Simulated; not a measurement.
**GaH3 (SMILES [GaH3]) at 5 levels**

Wanted: a comparison of 5 runs (B3LYP/STO-3G, BHLYP/STO-3G, wB97M-V/STO-3G, wB97X/STO-3G, MP2/STO-3G) of GaH3. 

Program for the calculation: unnamed code.

79 further runs of the same task are left out: 55 that didn't finish, 24 set aside as unsound or not needed.

### Step 1. Starting point

The species is GaH3 (4 atoms), meant as a singlet with charge 0. As SMILES, `[GaH3]`. The H2–Ga1 distance was set to 3.921 Å, away from the relaxed value. At this shape a bond of the SMILES string is far longer than usual.

Bond lengths: Ga1–H3 1.568 Å, Ga1–H4 1.568 Å. Angles: H3–Ga1–H4 120.0°.

### Step 2. The energy at B3LYP/STO-3G (run 1)

Input file in.yaml:

```yaml
basis:
  gaussian: {orbitals: STO-3G}
crystal:
  periodic: [false, false, false]
  atoms:
    - {symbol: Ga, position_ang: [-1.845111, -0.552953, -1.343058]}
    - {symbol: H, position_ang: [1.252400, 0.343800, 0.887700]}
    - {symbol: H, position_ang: [-2.410611, -2.015853, -1.348158]}
    - {symbol: H, position_ang: [-2.516911, 0.550647, -2.232158]}
hamiltonian: {xc: {name: B3LYP}}
accuracy: high
```

The run is started by

```
$ dft run in.yaml --threads 1 --pin off --max-ram 2610MiB --events-out events.jsonl --progress --plain --runs-dir runs
```

The log of the run:

```text
Warning: RAYON_NUM_THREADS=1 ignored (pool sized by the plan → 1); use --threads N
Functional definition: B3LYP
  name "B3LYP"
  parameter a0 = 0.2
  parameter ax = 0.72
  parameter ac = 0.81
  exchange = (1 - a0 - ax)*slater_x + ax*b88_x + a0*exact_x
  correlation = (1 - ac)*vwn_rpa_c + ac*lyp_c
251 factors; integrals over basis functions are off by at most 8.3e-9 eV
mean field evaluation 1: about -51268.1543 eV, gradient 3.4e2 eV
mean field evaluation 2: about -51754.7940 eV, gradient 6.4e1 eV
mean field evaluation 4: about -51298.0444 eV, gradient 3.5e2 eV
mean field evaluation 8: about -51781.6902 eV, gradient 4.5e1 eV
mean field evaluation 16: about -51802.8732 eV, gradient 3.8e0 eV
mean field evaluation 32: about -51801.1686 eV, gradient 2.3e1 eV
mean field evaluation 64: about -51800.7122 eV, gradient 1.1e1 eV
mean field -51802.91017919 eV, -1903.7218358117 hartree, gradient 3.2e-8 eV, S^2 0.000000; 6 other end points of the search recorded, 0 dependent functions left out
reference -51802.91020835 eV, -1903.7218368833 hartree; 17, 17 occupied and 4, 4 virtual orbitals, 251 factors
Total energy: -51802.91020835 eV, -1903.7218368833 hartree
```

Wall time 1.9 s (1 thread of Arm Neoverse V1, shared host).

### Step 3. The energy at BHLYP/STO-3G (run 2)

Input file in.yaml:

```yaml
crystal:
  periodic: [false, false, false]
  atoms:
    - symbol: Ga
      position_ang: [-1.845111, -0.552953, -1.343058]
    - symbol: H
      position_ang: [1.252400, 0.343800, 0.887700]
    - symbol: H
      position_ang: [-2.410611, -2.015853, -1.348158]
    - symbol: H
      position_ang: [-2.516911, 0.550647, -2.232158]
basis:
  gaussian:
    orbitals: STO-3G
hamiltonian:
  xc: {name: BHLYP}
accuracy: high
```

The run is started by

```
$ dft run in.yaml --threads 1 --pin off --max-ram 2610MiB --events-out events.jsonl --progress --plain --runs-dir runs
```

The log of the run:

```text
Warning: RAYON_NUM_THREADS=1 ignored (pool sized by the plan → 1); use --threads N
Functional definition: BHLYP
  name "BHLYP"
  parameter a = 0.5
  exchange = (1 - a)*b88_x + a*exact_x
  correlation = lyp_c
251 factors; integrals over basis functions are off by at most 8.3e-9 eV
mean field evaluation 1: about -51597.3931 eV, gradient 2.3e2 eV
mean field evaluation 2: about -51770.9891 eV, gradient 5.4e1 eV
mean field evaluation 4: about -51781.9486 eV, gradient 2.9e1 eV
mean field evaluation 8: about -51795.5079 eV, gradient 2.4e1 eV
mean field evaluation 16: about -51802.4845 eV, gradient 2.7e-1 eV
mean field evaluation 32: about -51801.9554 eV, gradient 1.1e1 eV
mean field -51802.49358446 eV, -1903.7065262378 hartree, gradient 2.6e-8 eV, S^2 0.000000; 4 other end points of the search recorded, 0 dependent functions left out
reference -51802.49360450 eV, -1903.7065269741 hartree; 17, 17 occupied and 4, 4 virtual orbitals, 251 factors
Total energy: -51802.49360450 eV, -1903.7065269741 hartree
```

Wall time 2.1 s (1 thread of Arm Neoverse V1, shared host).

Runs 3 to 4 aren't shown in full; the table further down has their settings and results.

### Step 4. A single-point energy at MP2/STO-3G (run 5)

Input file in.yaml:

```yaml
crystal:
  periodic: [false, false, false]
  atoms:
    - {symbol: Ga, position_ang: [-1.845111, -0.552953, -1.343058]}
    - {symbol: H, position_ang: [1.252400, 0.343800, 0.887700]}
    - {symbol: H, position_ang: [-2.410611, -2.015853, -1.348158]}
    - {symbol: H, position_ang: [-2.516911, 0.550647, -2.232158]}
basis:
  gaussian:
    orbitals: STO-3G
correlation:
  method: mp2
  frozen_orbitals: {Ga: 9, H: 0}
accuracy: high
```

The run is started by

```
$ dft run in.yaml --threads 1 --pin off --max-ram 2610MiB --events-out events.jsonl --progress --plain --runs-dir runs
```

The log of the run (excerpt; [...] marks lines left out):

```text
Warning: RAYON_NUM_THREADS=1 ignored (pool sized by the plan → 1); use --threads N
Functional definition: HF
  name "HF"
[...]
251 factors; integrals over basis functions are off by at most 8.3e-9 eV
[...]
mean field -51762.26018620 eV, -1902.2279761229 hartree, gradient 9.1e-8 eV, S^2 0.000000; 9 other end points of the search recorded, 0 dependent functions left out; unrestricted orbitals would lower it
unrestricted determinant -51771.22118725 eV, -1902.5572868372 hartree, S^2 1.6493
9 core orbitals not correlated: weight in the atoms' cores, before any rotation towards them, 1.000 or more for the frozen orbitals, at most 0.000 for the correlated occupied ones
reference -51762.26018620 eV, -1902.2279761229 hartree; 8, 8 occupied and 4, 4 virtual orbitals, 251 factors
second order -5.32279064 eV of doubles, -0.00000000 eV of singles
WARN: the method's energy lies above the unrestricted determinant's, so it is not that of the lowest state
Total energy: -51767.58297684 eV, -1902.4235850710 hartree
```

Wall time 0.46 s (1 thread of Arm Neoverse V1, shared host).

### Step 5. Overview of the runs

```
run           level  frozen core orbitals   energy (Eh)  wall time
  1    B3LYP/STO-3G                     –  -1903.721837      1.9 s
  2    BHLYP/STO-3G                     –  -1903.706527      2.1 s
  3  wB97M-V/STO-3G                     –  -1903.750282       27 s
  4    wB97X/STO-3G                     –  -1903.731392       13 s
  5      MP2/STO-3G                     9  -1902.423585     0.46 s
```

### Step 6. What came out

| quantity | value |
| --- | --- |
| run 5: total energy | -1902.42359 Eh |
| run 5: correlation energy (9 core orbitals frozen) | -195.6 mEh |

Totals of different functionals can't be ranked against each other. In run 5 the log says that unrestricted orbitals would lower the reference, so the values rest on an unstable closed-shell determinant (other closed-shell runs at this shape may share the fault). In runs 1, 2, 3, 4, 5 the basis is minimal, so the values are rough. All runs together took 45 s, the longest 27 s.
